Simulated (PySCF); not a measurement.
# AlH2Br (SMILES [H][Al]([H])[Br]): levels of theory compared

Aim: a comparison of 6 runs (B2PLYP/STO-6G, B3LYP/STO-6G, M06-2X/STO-6G, PBE0/STO-6G, SVWN5/STO-6G, r2SCAN/STO-6G) of AlH2Br. Input form: a Python script.

Program for the calculation: PySCF 2.14.0.

18 further runs of the same task are left out: 11 for a known fault of the program, 3 that didn't finish, 4 set aside as unsound or not needed.

## Step 1: The system as given

AlH2Br: 4 atoms, total charge 0, spin state singlet. SMILES: `[H][Al]([H])[Br]`. The shape comes from GFN2-xTB, which is rough for such elements, and wasn't checked as a minimum.

Bond lengths: Al1–Br4 2.240 Å, Al1–H2 1.534 Å, Al1–H3 1.534 Å. Angles: H2–Al1–Br4 120.8°, H3–Al1–Br4 120.8°, H2–Al1–H3 118.4°.

## Step 2: The energy at B2PLYP/STO-6G (run 1)

Input file input.py:

```python
from pyscf import gto, dft, mp

mol = gto.M(
    atom='Al 0.085960 0.143320 0.001240; H 1.619870 0.141230 0.011920; H -0.640600 1.494120 -0.021230; Br -1.065230 -1.778670 0.008060',
    charge=0,
    verbose=3,
    basis='sto-6g',
    max_memory=1860,
)

mf = dft.RKS(mol, xc='0.53*HF + 0.47*B88, 0.73*LYP')
mf.conv_tol = 1e-10
mf.grids.level = 5
mf.kernel()
if not mf.converged:
    mf = mf.newton().run(mf.mo_coeff, mf.mo_occ)

pt = mp.MP2(mf, frozen=14).run()
etot = mf.e_tot + 0.27 * pt.e_corr
print('PT2 part  %.8f' % (0.27 * pt.e_corr))
print('Final energy', etot)
```

On the command line:

```sh
$ OMP_NUM_THREADS=1 python input.py
```

Standard output:

```text
converged SCF energy = -2803.2748936822
E(RMP2) = -2803.3192533422  E_corr = -0.0443596599988248
E(SCS-RMP2) = -2803.32531040179  E_corr = -0.0504167195887396
PT2 part  -0.01197711
Final energy -2803.2868707903967
```

Run time: 4.5 s. Hardware: 1 thread of Arm Neoverse V1, shared host; peak memory 0.23 GiB.

## Step 3: The energy at B3LYP/STO-6G (run 2)

Input file job.py:

```python
# AlH2Br
from pyscf import gto, dft

mol = gto.M(
    atom='''
Al     0.162441     0.270836     0.002343
H      3.061111     0.266886     0.022526
H     -1.210559     2.823478    -0.040119
Br    -2.012993    -3.361199     0.015231
''',
    basis='sto-6g',
    spin=0,
    verbose=3,
    max_memory=1860,
    unit='bohr',
)

mf = dft.RKS(mol, xc='b3lyp')
mf.conv_tol = 1e-10
mf.grids.level = 5
mf.kernel()
if not mf.converged:
    mf = mf.newton().run(mf.mo_coeff, mf.mo_occ)

energy = mf.e_tot
print('E = %.10f Eh' % energy)
```

On the command line:

```sh
$ OMP_NUM_THREADS=1 python job.py
```

Standard output:

```text
converged SCF energy = -2803.77041713582
E = -2803.7704171358 Eh
```

Wall time 4.5 s (1 thread of Arm Neoverse V1, shared host); peak memory 0.23 GiB.

Runs 3 to 5 aren't shown in full; the table further down has their settings and results.

## Step 4: The energy at r2SCAN/STO-6G (run 6)

Input file input.py:

```python
# AlH2Br
from pyscf import gto, dft

mol = gto.M(
    atom=[
    ('Al', (0.085960, 0.143320, 0.001240)),
    ('H', (1.619870, 0.141230, 0.011920)),
    ('H', (-0.640600, 1.494120, -0.021230)),
    ('Br', (-1.065230, -1.778670, 0.008060)),
],
    basis='sto-6g',
    max_memory=1860,
    verbose=3,
)

mf = dft.RKS(mol)
mf.xc = 'r2scan'
mf.grids.level = 5
mf.conv_tol = 1e-10
mf.kernel()
if not mf.converged:
    mf = mf.newton().run(mf.mo_coeff, mf.mo_occ)

e_final = mf.e_tot
print('E(%s) = %.9f' % ('R2SCAN', e_final))
```

On the command line:

```sh
$ OMP_NUM_THREADS=1 python input.py
```

Standard output:

```text
converged SCF energy = -2803.85185885277
E(R2SCAN) = -2803.851858853
```

Wall time 5.7 s (1 thread of Arm Neoverse V1, shared host); peak memory 0.23 GiB.

## Step 5: The series

```csv
run,level,frozen core orbitals,energy (Eh),dipole moment (D),HOMO energy (eV),LUMO energy (eV),wall time
1,B2PLYP/STO-6G,14,-2803.286871,2.07,-5.95,5.08,4.5 s
2,B3LYP/STO-6G,–,-2803.770417,1.80,-4.54,3.20,4.5 s
3,M06-2X/STO-6G,–,-2803.726974,2.04,-6.04,4.42,5.7 s
4,PBE0/STO-6G,–,-2803.428048,1.94,-4.82,3.51,4.2 s
5,SVWN5/STO-6G,–,-2798.821759,1.78,-3.42,2.22,3.3 s
6,r2SCAN/STO-6G,–,-2803.851859,1.83,-3.80,2.79,5.7 s
```

## Step 6: Outcome

| quantity | value |
| --- | --- |
| run 6: total energy | -2803.85186 Eh |
| run 6: dipole moment | 1.83 D |
| run 6: HOMO energy | -3.80 eV |
| run 6: LUMO energy | 2.79 eV |
| run 6: HOMO–LUMO gap | 6.59 eV |

**Reading.** The dipole moment (its size) runs from 1.78 D (SVWN5/STO-6G) to 2.07 D (B2PLYP/STO-6G). A double hybrid's value is that of its SCF part. The HOMO–LUMO gap runs from 5.64 eV (SVWN5/STO-6G) to 11.03 eV (B2PLYP/STO-6G). Totals of different functionals can't be ranked against each other. In runs 1, 2, 3, 4, 5, 6 the basis is minimal, so the values are rough. All runs together took 28 s, the longest 5.7 s.
